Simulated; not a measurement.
# BeAlS3: from a guess to a relaxed structure

The task: take a trial cell of BeAlS3 to zero force and stress.

Computed with an electronic-structure code (DFT PBE, scalar-relativistic, plane waves, PAW, unless a step's input says otherwise).

**1. The starting structure**

The structure is hexagonal, space group P6/mmm (No. 191). The conventional cell has a = 5.386 Å, b = 5.386 Å, c = 4.344 Å, α = 90.00°, β = 90.00°, γ = 120.00°. Be (site symmetry 6/mmm) has 2 Al at 2.17 Å as nearest neighbours. Al (site symmetry 6/mmm) has 2 Be at 2.17 Å and 6 S at 2.69 Å as nearest neighbours. S (site symmetry mmm) has 4 S at 2.69 Å and 2 Al at 2.69 Å as nearest neighbours.

Structure file:

```
CELL_PARAMETERS angstrom
5.38650 0.00000 0.00000
-2.69325 4.66484 0.00000
0.00000 0.00000 4.34389
ATOMIC_POSITIONS crystal
Be 0.00000 0.00000 0.50000
Al 0.00000 0.00000 0.00000
S 0.50000 0.00000 0.00000
S 0.00000 0.50000 0.00000
S 0.50000 0.50000 0.00000
```

Recipe of the guess: random cell by space group and Wyckoff sites (P6/mmm, No. 191). Lengths come from tabulated atomic sizes and are only a guess.

**2. Probe: one point on a coarse mesh**

File input.yaml:

```yaml
crystal:
  lattice:
    - [5.38649709, 0.0, 0.0]
    - [-2.69324854, 4.66484332, 0.0]
    - [0.0, 0.0, 4.34388759]
  atoms:
    - { symbol: Be, position: [0.0, 0.0, 0.5] }
    - { symbol: Al, position: [0.0, 0.0, 0.0] }
    - { symbol: S, position: [0.5, 0.0, 0.0] }
    - { symbol: S, position: [0.0, 0.5, 0.0] }
    - { symbol: S, position: [0.5, 0.5, 0.0] }
basis:
  ecutwfc: 420
kpoints:
  mp_grid: { grid: [6, 6, 4] }
hamiltonian:
  xc: pbe
scf:
  occupations: { method: gaussian, width: 0.1 }
  lower_state_search: "off"
output:
  forces: true
  stress: true
  eigenvalues: true
```

Launch:

```sh
> dft run input.yaml --threads 1 --pin off --max-ram 2560MiB --backend cpu --events-out ev --progress --plain --runs-dir out
```

What it wrote, shortened:

```text
Warning: RAYON_NUM_THREADS=1 ignored (pool sized by the plan → 1); use --threads N
[...]
Pseudopotentials: kind: paw
Pseudopotential: Be, paw, valence charge 2, recommended cutoff 420 eV (normal), Be.paw
Pseudopotential: Al, paw, valence charge 3, recommended cutoff 420 eV (normal), Al.paw
Pseudopotential: S, paw, valence charge 6, recommended cutoff 420 eV (normal), S.paw
Functional definition: PBE
[...]
Crystal: 5 atoms, lattice volume = 109.150 Å³
Basis set: ecut = 420 eV, 2133 PW (Γ), exchange–correlation on 80×80×60 points (8 copies of the dense FFT grid, shifted against one another)
Bands: 17, of which v1, the nominal top of the filled ones, is band 12 counted from 1 (11 counted from 0)
Symmetry: 24 space group operations
Space group: P6/mmm (ITA 191), of the structure as read, at distance tolerance 4.8e-5 Å
k-points: 21 of 144
[...]
SCF iter   1: F=—  HF=-3332.447282 eV  |F-HF|=—  |Δ(HF+E_count)|=         —  Δρ=5.82e-3  dr2=5.24e-2  ethr=1.77e-3  ⟨swp⟩=7.9  Hψ=2278  notcnv=0
[...]
SCF iter   6: F=-3332.435051 eV  HF=-3332.435051 eV  |F-HF|=2.21e-8  |Δ(HF+E_count)|=   9.43e-8  Δρ=3.98e-6  dr2=3.47e-8  ethr=4.35e-10  ⟨swp⟩=8.1  Hψ=1828  notcnv=0
[...]
SCF converged after 6 iterations
Free energy (F): -3332.435051 eV
[...]
E sigma→0 (E₀):  -3332.424224 eV
Entropy (-TS):   -0.021656 eV (-4.331 meV/atom)
Fermi energy:    3.596032 eV
[...]
--- Forces (eV/Å), atoms counted from 1 ---
  atom   1  Be    -0.00000000    -0.00000000     0.00000000
  atom   2  Al     0.00000000     0.00000000     0.00000000
  atom   3  S      0.00000000     0.00000000     0.00000000
  atom   4  S      0.00000000     0.00000000     0.00000000
  atom   5  S     -0.00000000    -0.00000000     0.00000000
[...]
--- Stress (GPa, compression-positive) ---
       -4.725451       0.000000       0.000000
        0.000000      -4.725451       0.000000
        0.000000       0.000000       8.159992
  P = ⅓ Tr σ = -0.4303 GPa (-4.303 kbar)
--- Band table (eV; the first three rows and the last of 21) ---
  k-point 0: bands = ["-10.7997", "-7.3103", "-7.3103", "-2.5085", "-1.7359", "-1.7359", "-0.6217", "0.3179", "3.4281", "3.4281", "4.3497", "5.0433", "6.0263", "6.2212", "6.2212", "7.8722", "7.8722"]
[...]
```

Wall time 3.1 s (1 thread of Intel Xeon Platinum 8259CL at 2.50GHz (Skylake/Cascade Lake), shared host); peak memory 0.42 GiB.

From the probe: pressure -0.4 GPa, largest force 0.00 eV/Å, gap on this mesh none (metal). A cheap, loose relaxation comes first.

**3. Coarse relaxation**

Changes to input.yaml since step 2:

```diff
@@ -24 +24,6 @@
   eigenvalues: true
+relax:
+  adjacent_minimum: "off"
+  f_tol: 0.04
+  max_steps: 70
+  cell: { stress_tol: 0.4 }
```

Launch:

```sh
> dft run input.yaml --threads 1 --pin off --max-ram 2560MiB --backend cpu --events-out ev --progress --plain --runs-dir out
```

What it wrote:

```text
Warning: RAYON_NUM_THREADS=1 ignored (pool sized by the plan → 1); use --threads N
Engine: dft, x86_64-unknown-linux-gnu
[... 5 set-up lines as earlier in the session ...]
  parameter kappa = 0.804
  parameter beta = 0.06672455060314922
  exchange = pbe_x(kappa = kappa, mu = beta*pi^2/3)
  correlation = pbe_c(beta = beta)
Crystal: 5 atoms, lattice volume = 109.150 Å³
Basis set: ecut = 420 eV, 2133 PW (Γ), exchange–correlation on 80×80×60 points (8 copies of the dense FFT grid, shifted against one another)
Bands: 17, of which v1, the nominal top of the filled ones, is band 12 counted from 1 (11 counted from 0)
[... 2 set-up lines as earlier in the session ...]
k-points: 21 of 144
Non-local potential: Be, projectors of the file, l = 0: 2, l = 1: 2, l = 2: 1
Non-local potential: Al, projectors of the file, l = 0: 2, l = 1: 2, l = 2: 1
Non-local potential: S, projectors of the file, l = 0: 2, l = 1: 2, l = 2: 2
PAW form: soft (Blöchl's): semilocal exchange-correlation on the pseudo side does not see the compensation charge
PAW one-centre angular grid: Be, 110 points (default); XC on 64 Gauss nodes
PAW one-centre angular grid: Al, 110 points (default); XC on 64 Gauss nodes
PAW one-centre angular grid: S, 110 points (default); XC on 64 Gauss nodes
Initial density: superposition of atomic densities (neutral atoms: chi_scale 0, normalization atom), corrected by the library's trained network
Initial wavefunctions: pseudopotential atomic-orbital guess
Functional: x = pbe(κ = 0.804, μ = 0.2195149727645171), c = pbe(β = 0.06672455060314922)
SCF iter   1: F=—  HF=-3332.447282 eV  |F-HF|=—  |Δ(HF+E_count)|=         —  Δρ=5.82e-3  dr2=5.24e-2  ethr=1.77e-3  ⟨swp⟩=7.9  Hψ=2278  notcnv=0
preconditioner: auto → LDOS  [metal: Δε(μ)=0.010 eV  Ē_g=7.783 eV  σ=0.100 eV  W_gap=0.06  n_scr=20 (ndim 8)  ℏωp=17.0 eV  f_vac=0.019  D(μ)=4.46/eV (n_scr^D=32)  β→1.0]
SCF iter   2: F=—  HF=-3332.434191 eV  |F-HF|=—  |Δ(HF+E_count)|=   1.31e-2  Δρ=2.75e-3  dr2=5.32e-3  ethr=2.28e-4  ⟨swp⟩=2.4  Hψ=846  notcnv=0  defer=14
SCF iter   3: F=—  HF=-3332.434884 eV  |F-HF|=—  |Δ(HF+E_count)|=   6.93e-4  Δρ=4.67e-4  dr2=3.37e-4  ethr=2.31e-5  ⟨swp⟩=2.8  Hψ=587  notcnv=0  defer=14
SCF iter   4: F=—  HF=-3332.434971 eV  |F-HF|=—  |Δ(HF+E_count)|=   8.71e-5  Δρ=1.02e-4  dr2=2.05e-5  ethr=1.47e-6  ⟨swp⟩=2.4  Hψ=539  notcnv=0  defer=14
SCF iter   5: F=—  HF=-3332.435051 eV  |F-HF|=—  |Δ(HF+E_count)|=   8.00e-5  Δρ=2.06e-5  dr2=4.78e-7  ethr=8.90e-8  ⟨swp⟩=2.2  Hψ=530  notcnv=0  defer=14
SCF iter   6: F=-3332.435051 eV  HF=-3332.435051 eV  |F-HF|=2.21e-8  |Δ(HF+E_count)|=   9.45e-8  Δρ=3.98e-6  dr2=3.47e-8  ethr=4.35e-10  ⟨swp⟩=8.1  Hψ=1828  notcnv=0
SCF 1 converged in 6 iterations: F = -3332.435051 eV  dr2 = 3.47e-8
relax step   1: F+E_penalty+E_count = -3332.43505139 eV  Δ(F+E_penalty+E_count) = +0.000e0 eV  max|allowed force component| = 5.680e-30 eV/Å  Δτ_max = 0.0000 Å  P = -0.430 GPa  Ω = 109.150 Å³  (6 SCF iters, dr2 threshold 1.00e-7 eV, accepted)
Crystal: 5 atoms, lattice volume = 108.375 Å³
Basis set: ecut = 420 eV, 2121 PW (Γ), exchange–correlation on 80×80×60 points (8 copies of the dense FFT grid, shifted against one another)
Initial density: handed on by an earlier stage of this run
Initial wavefunctions: those handed on with the density
iter 1 solved again at ethr=6.91e-4 eV; its pass at ethr=3.10e-3 eV (dr2=1.59e-1 eV) is discarded
SCF iter   1: F=—  HF=-3332.727144 eV  |F-HF|=—  |Δ(HF+E_count)|=         —  Δρ=7.50e-3  dr2=1.61e-1  ethr=6.91e-4  ⟨swp⟩=1.0  Hψ=2563  notcnv=0
preconditioner: auto → LDOS  [metal: Δε(μ)=0.071 eV  Ē_g=8.069 eV  σ=0.100 eV  W_gap=0.38  n_scr=20 (ndim 8)  ℏωp=17.1 eV  f_vac=0.026  D(μ)=3.82/eV (n_scr^D=26)  β→1.0]
SCF iter   2: F=—  HF=-3332.698860 eV  |F-HF|=—  |Δ(HF+E_count)|=   2.83e-2  Δρ=2.47e-3  dr2=1.28e-2  ethr=6.91e-4  ⟨swp⟩=1.0  Hψ=357  notcnv=0
SCF iter   3: F=—  HF=-3332.697553 eV  |F-HF|=—  |Δ(HF+E_count)|=   1.31e-3  Δρ=9.85e-4  dr2=2.29e-3  ethr=5.58e-5  ⟨swp⟩=2.0  Hψ=578  notcnv=0
SCF iter   4: F=—  HF=-3332.697147 eV  |F-HF|=—  |Δ(HF+E_count)|=   4.06e-4  Δρ=2.41e-4  dr2=9.21e-5  ethr=9.96e-6  ⟨swp⟩=1.9  Hψ=520  notcnv=0
SCF iter   5: F=—  HF=-3332.697211 eV  |F-HF|=—  |Δ(HF+E_count)|=   6.44e-5  Δρ=4.73e-5  dr2=2.28e-6  ethr=4.00e-7  ⟨swp⟩=2.1  Hψ=444  notcnv=0
SCF iter   6: F=-3332.697211 eV  HF=-3332.697211 eV  |F-HF|=8.97e-9  |Δ(HF+E_count)|=   4.22e-7  Δρ=6.06e-6  dr2=2.51e-8  ethr=2.17e-9  ⟨swp⟩=7.0  Hψ=1909  notcnv=0
SCF 2 converged in 6 iterations: F = -3332.697211 eV  dr2 = 2.51e-8
relax step   2: F+E_penalty+E_count = -3332.69721143 eV  Δ(F+E_penalty+E_count) = -2.622e-1 eV  max|allowed force component| = 3.340e-30 eV/Å  Δτ_max = 0.0000 Å  P = +0.782 GPa  Ω = 108.375 Å³  energy of the carried Pulay correction = +4.199e-5 eV  (6 SCF iters, dr2 threshold 5.00e-7 eV, accepted)
Crystal: 5 atoms, lattice volume = 110.431 Å³
iter 1 solved again at ethr=1.60e-4 eV; its pass at ethr=3.10e-3 eV (dr2=3.68e-2 eV) is discarded
SCF iter   1: F=—  HF=-3332.729920 eV  |F-HF|=—  |Δ(HF+E_count)|=         —  Δρ=3.39e-3  dr2=3.80e-2  ethr=1.60e-4  ⟨swp⟩=1.0  Hψ=2242  notcnv=0
preconditioner: auto → LDOS  [metal: Δε(μ)=0.077 eV  Ē_g=8.009 eV  σ=0.100 eV  W_gap=0.37  n_scr=20 (ndim 8)  ℏωp=16.9 eV  f_vac=0.039  D(μ)=3.81/eV (n_scr^D=26)  β→1.0]
SCF iter   2: F=—  HF=-3332.723247 eV  |F-HF|=—  |Δ(HF+E_count)|=   6.67e-3  Δρ=9.98e-4  dr2=2.53e-3  ethr=1.60e-4  ⟨swp⟩=1.0  Hψ=357  notcnv=0
SCF iter   3: F=—  HF=-3332.722892 eV  |F-HF|=—  |Δ(HF+E_count)|=   3.55e-4  Δρ=4.28e-4  dr2=4.26e-4  ethr=1.10e-5  ⟨swp⟩=2.3  Hψ=550  notcnv=0
SCF iter   4: F=—  HF=-3332.722889 eV  |F-HF|=—  |Δ(HF+E_count)|=   2.89e-6  Δρ=1.12e-4  dr2=1.44e-5  ethr=1.85e-6  ⟨swp⟩=1.8  Hψ=479  notcnv=0
SCF iter   5: F=-3332.722888 eV  HF=-3332.722888 eV  |F-HF|=7.68e-8  |Δ(HF+E_count)|=   5.97e-7  Δρ=1.91e-5  dr2=4.04e-7  ethr=2.17e-9  ⟨swp⟩=5.1  Hψ=1973  notcnv=0
SCF 3 converged in 5 iterations: F = -3332.722888 eV  dr2 = 4.04e-7
relax step   3: F+E_penalty+E_count = -3332.72288834 eV  Δ(F+E_penalty+E_count) = -2.568e-2 eV  max|allowed force component| = 1.183e-29 eV/Å  Δτ_max = 0.0000 Å  P = +0.254 GPa  Ω = 110.431 Å³  energy of the carried Pulay correction = -1.192e-4 eV  (5 SCF iters, dr2 threshold 5.00e-7 eV, accepted)
Crystal: 5 atoms, lattice volume = 111.302 Å³
Basis set: ecut = 420 eV, 2169 PW (Γ), exchange–correlation on 80×80×60 points (8 copies of the dense FFT grid, shifted against one another)
iter 1 solved again at ethr=1.92e-5 eV; its pass at ethr=3.10e-3 eV (dr2=4.41e-3 eV) is discarded
SCF iter   1: F=—  HF=-3332.725733 eV  |F-HF|=—  |Δ(HF+E_count)|=         —  Δρ=1.16e-3  dr2=4.52e-3  ethr=1.92e-5  ⟨swp⟩=2.4  Hψ=2123  notcnv=0
preconditioner: auto → LDOS  [metal: Δε(μ)=0.054 eV  Ē_g=7.970 eV  σ=0.100 eV  W_gap=0.30  n_scr=20 (ndim 8)  ℏωp=16.9 eV  f_vac=0.042  D(μ)=3.90/eV (n_scr^D=26)  β→1.0]
SCF iter   2: F=—  HF=-3332.724922 eV  |F-HF|=—  |Δ(HF+E_count)|=   8.10e-4  Δρ=3.27e-4  dr2=2.76e-4  ethr=1.92e-5  ⟨swp⟩=1.0  Hψ=357  notcnv=0
SCF iter   3: F=—  HF=-3332.724959 eV  |F-HF|=—  |Δ(HF+E_count)|=   3.65e-5  Δρ=1.33e-4  dr2=4.27e-5  ethr=1.20e-6  ⟨swp⟩=2.3  Hψ=494  notcnv=0
SCF iter   4: F=—  HF=-3332.724954 eV  |F-HF|=—  |Δ(HF+E_count)|=   5.11e-6  Δρ=3.70e-5  dr2=1.39e-6  ethr=1.86e-7  ⟨swp⟩=2.0  Hψ=515  notcnv=0
SCF iter   5: F=-3332.724954 eV  HF=-3332.724954 eV  |F-HF|=7.50e-9  |Δ(HF+E_count)|=   1.32e-7  Δρ=6.52e-6  dr2=4.61e-8  ethr=2.17e-9  ⟨swp⟩=6.0  Hψ=1669  notcnv=0
SCF 4 converged in 5 iterations: F = -3332.724954 eV  dr2 = 4.61e-8
relax step   4: F+E_penalty+E_count = -3332.72495359 eV  Δ(F+E_penalty+E_count) = -2.065e-3 eV  max|allowed force component| = 4.740e-30 eV/Å  Δτ_max = 0.0000 Å  P = +0.014 GPa  Ω = 111.302 Å³  energy of the carried Pulay correction = -1.861e-4 eV  (5 SCF iters, dr2 threshold 5.00e-7 eV, accepted)
Basis set: ecut = 420 eV, 2169 PW (Γ), exchange–correlation on 72×72×64 points (8 copies of the dense FFT grid, shifted against one another)
Initial wavefunctions: pseudopotential atomic-orbital guess (no wavefunctions were taken with the density)
iter 1 solved again at ethr=2.29e-6 eV; its pass at ethr=3.10e-3 eV (dr2=5.28e-4 eV) is discarded
SCF iter   1: F=—  HF=-3332.725776 eV  |F-HF|=—  |Δ(HF+E_count)|=         —  Δρ=5.30e-5  dr2=4.35e-7  ethr=2.29e-6  ⟨swp⟩=3.0  Hψ=3046  notcnv=0
eigensolver tolerance schedule: the retry pair's looser diagonalisation over-reported the residual by 1212.95 of it (diagonalisation noise at 8.82 of the residual, at the tolerance the schedule requests for it); recorded, not acted on — ethr = c·dr2/N_el stays at c = 1.0e-1
preconditioner: auto → LDOS  [metal: Δε(μ)=0.030 eV  Ē_g=7.958 eV  σ=0.100 eV  W_gap=0.17  n_scr=20 (ndim 8)  ℏωp=16.9 eV  f_vac=0.042  D(μ)=3.97/eV (n_scr^D=26)  β→1.0]
SCF iter   2: F=—  HF=-3332.725794 eV  |F-HF|=—  |Δ(HF+E_count)|=   1.82e-5  Δρ=4.71e-6  dr2=2.75e-8  ethr=1.89e-9  ⟨swp⟩=2.7  Hψ=671  notcnv=0
SCF iter   3: F=-3332.725794 eV  HF=-3332.725794 eV  |F-HF|=8.02e-10  |Δ(HF+E_count)|=   6.50e-9  Δρ=1.12e-6  dr2=1.81e-9  ethr=1.39e-11  ⟨swp⟩=7.0  Hψ=1748  notcnv=0
SCF 5 converged in 3 iterations: F = -3332.725794 eV  dr2 = 1.81e-9
relax step   5: F+E_penalty+E_count = -3332.72579441 eV  Δ(F+E_penalty+E_count) = -8.408e-4 eV  max|allowed force component| = 5.170e-30 eV/Å  Δτ_max = 0.0000 Å  P = +0.027 GPa  Ω = 111.302 Å³  stress off target by 1.22e-1 GPa  SCF on the basis re-selected at this cell (its energy is not comparable with the rows above)  (3 SCF iters)
basis re-selected at this cell: Δ(F+E_penalty+E_count) = -8.408e-4 eV, ΔP = +0.013 GPa vs the last step (what re-selecting the basis moved, of the pressure what is left beyond the Pulay correction that the steps carried, after the strain that the cell walked since its last selection, with what the two solves' SCF thresholds leave and, on support functions, any second-order correction that the steps lacked; it is no measure of the basis error at this ecutwfc). The dense FFT grid was sized anew with the basis: this SCF ran on 36×36×32 points, the steps before it on 40×40×30, so part of this shift can come from that change (see relax.cell in the input reference). This SCF's stress stands 1.22e-1 GPa from its target on what of the cell is left free (relax.cell.stress_tol is 4.00e-1 GPa) and its largest allowed force component is 5.17e-30 eV/Å (relax.f_tol is 4.00e-2 eV/Å): within both
SCF converged after 3 iterations
Free energy (F): -3332.725794 eV
Harris-Foulkes:  -3332.725794 eV  (|F-HF|=8.02e-10)
Internal energy: -3332.705952 eV  (E = F + TS)
E sigma→0 (E₀):  -3332.715873 eV
Entropy (-TS):   -0.019842 eV (-3.968 meV/atom)
Fermi energy:    3.648586 eV
--- Per-component energies (eV) ---
  E_band       = -41.476933
  E_kinetic    = 349.748972
  E_local      = -590.273251  (includes V_loc(G=0)·N_el)
  E_nonlocal   = 104.334202
  E_hartree    = 209.110291
  E_xc         = -344.510429
  E_vxc        = -303.749333  (∫ρ·V_xc dr)
  E_paw        = -2327.267781  (= ΣΔE_a)
  E_vpaw       = -19.757904  (= ΣTr[D̂ρ^β])
  E_aug_tail   = 0.000002  (compensation charges beyond the density's cutoff)
  E_ewald      = -733.847959
  E_smearing   = -0.019842  (= −TS)
  E_closure    = 0.000000  (closes the sum)
  Σ components = -3332.725794   (vs F -3332.725794, Δ=0.00e0)
--- Forces (eV/Å), atoms counted from 1 ---
  atom   1  Be    -0.00000000     0.00000000     0.00000000
  atom   2  Al    -0.00000000    -0.00000000     0.00000000
  atom   3  S     -0.00000000    -0.00000000     0.00000000
  atom   4  S      0.00000000     0.00000000     0.00000000
  atom   5  S      0.00000000     0.00000000     0.00000000
  max |Σ_I F_I| component: 5.70e-30 eV/Å
--- Stress (GPa, compression-positive) ---
       -0.021041       0.000000       0.000000
        0.000000      -0.021041       0.000000
        0.000000       0.000000       0.122197
  P = ⅓ Tr σ = 0.0267 GPa (0.267 kbar)
--- Band table (eV; the first three rows and the last of 21) ---
  k-point 0: bands = ["-11.2991", "-7.3012", "-7.3012", "-3.0339", "-2.1045", "-2.1045", "-0.3346", "-0.2555", "3.2903", "3.2903", "4.4945", "5.0930", "5.3477", "6.6330", "6.6330", "7.7995", "7.7995"]
  k-point 1: bands = ["-11.2783", "-7.2886", "-7.2886", "-3.0186", "-2.0563", "-2.0563", "-0.9682", "0.1655", "3.1156", "3.1156", "3.6569", "5.3542", "6.3601", "6.3601", "6.8016", "6.9810", "6.9810"]
  k-point 2: bands = ["-11.2572", "-7.2758", "-7.2758", "-3.0032", "-2.0063", "-2.0063", "-1.3207", "0.3710", "2.9525", "2.9525", "3.1950", "5.3608", "5.8716", "5.8716", "6.8529", "6.8529", "8.9383"]
  k-point 20: bands = ["-9.7839", "-9.7839", "-7.8785", "-2.0997", "-0.4691", "-0.4691", "0.4546", "0.7132", "0.7132", "3.0804", "3.0804", "3.8090", "4.3552", "4.5826", "7.3553", "7.3553", "8.4355"]
--- Relaxed structure (4 steps of the walk, 4 accepted, 1 SCFs on fresh bases) ---
  F+E_penalty+E_count = -3332.72579441 eV   max|allowed force component| = 5.170e-30 eV/Å   (the final SCF, on the basis selected at the relaxed cell)
  cell:  # Å, volume = 111.3023 Å³
    - [5.237178565837127, -2.806728102755844e-9, 0.0]
    - [-2.618589280487866, 4.535529683573669, 0.0]
    - [0.0, 0.0, 4.685747619752314]
  atoms:
    - { symbol: Be, position: [-1.4785909752118331e-34, -1.6357450393844378e-34, 0.49999999999999994] }
    - { symbol: Al, position: [-8.973912035427497e-35, -1.9109854293548484e-34, 0.0] }
    - { symbol: S, position: [0.49999999999999994, 0.0, 0.0] }
    - { symbol: S, position: [2.7755575615628914e-17, 0.49999999999999994, 0.0] }
    - { symbol: S, position: [0.5, 0.5, 0.0] }
```

It took 17 s on 1 thread of Intel Xeon Platinum 8259CL at 2.50GHz (Skylake/Cascade Lake), shared host; peak memory 0.43 GiB.

Step by step:

| step | energy from step 1 (eV/cell) | largest force component (eV/Å) | pressure (GPa) | volume (Å³) |
| --- | --- | --- | --- | --- |
| 1 | 0.0000 | 0.0000 | -0.43 | 109.15 |
| 2 | -0.2622 | 0.0000 | 0.78 | 108.38 |
| 3 | -0.2878 | 0.0000 | 0.25 | 110.43 |
| 4 | -0.2899 | 0.0000 | 0.01 | 111.30 |
| 5 | -0.2907 | 0.0000 | 0.03 | 111.30 |

Step 1 is the start. Step 5 repeats the geometry before it on a plane-wave basis chosen anew for that cell, so its energy need not be comparable with the rows above.

|  | before | after | change |
| --- | --- | --- | --- |
| a (Å) | 5.386 | 5.237 | -2.8 % |
| b (Å) | 5.386 | 5.237 | -2.8 % |
| c (Å) | 4.344 | 4.686 | +7.9 % |
| volume (Å³/atom) | 21.83 | 22.26 | +2.0 % |
| shortest distance (Å) | 2.172 | 2.343 | +7.9 % |
| space group (0.01 Å) | P6/mmm | P6/mmm | same |

Forces and stress were held to the start's 24 operations: a distortion of lower symmetry was not tested.

[end of part 1 of 2]
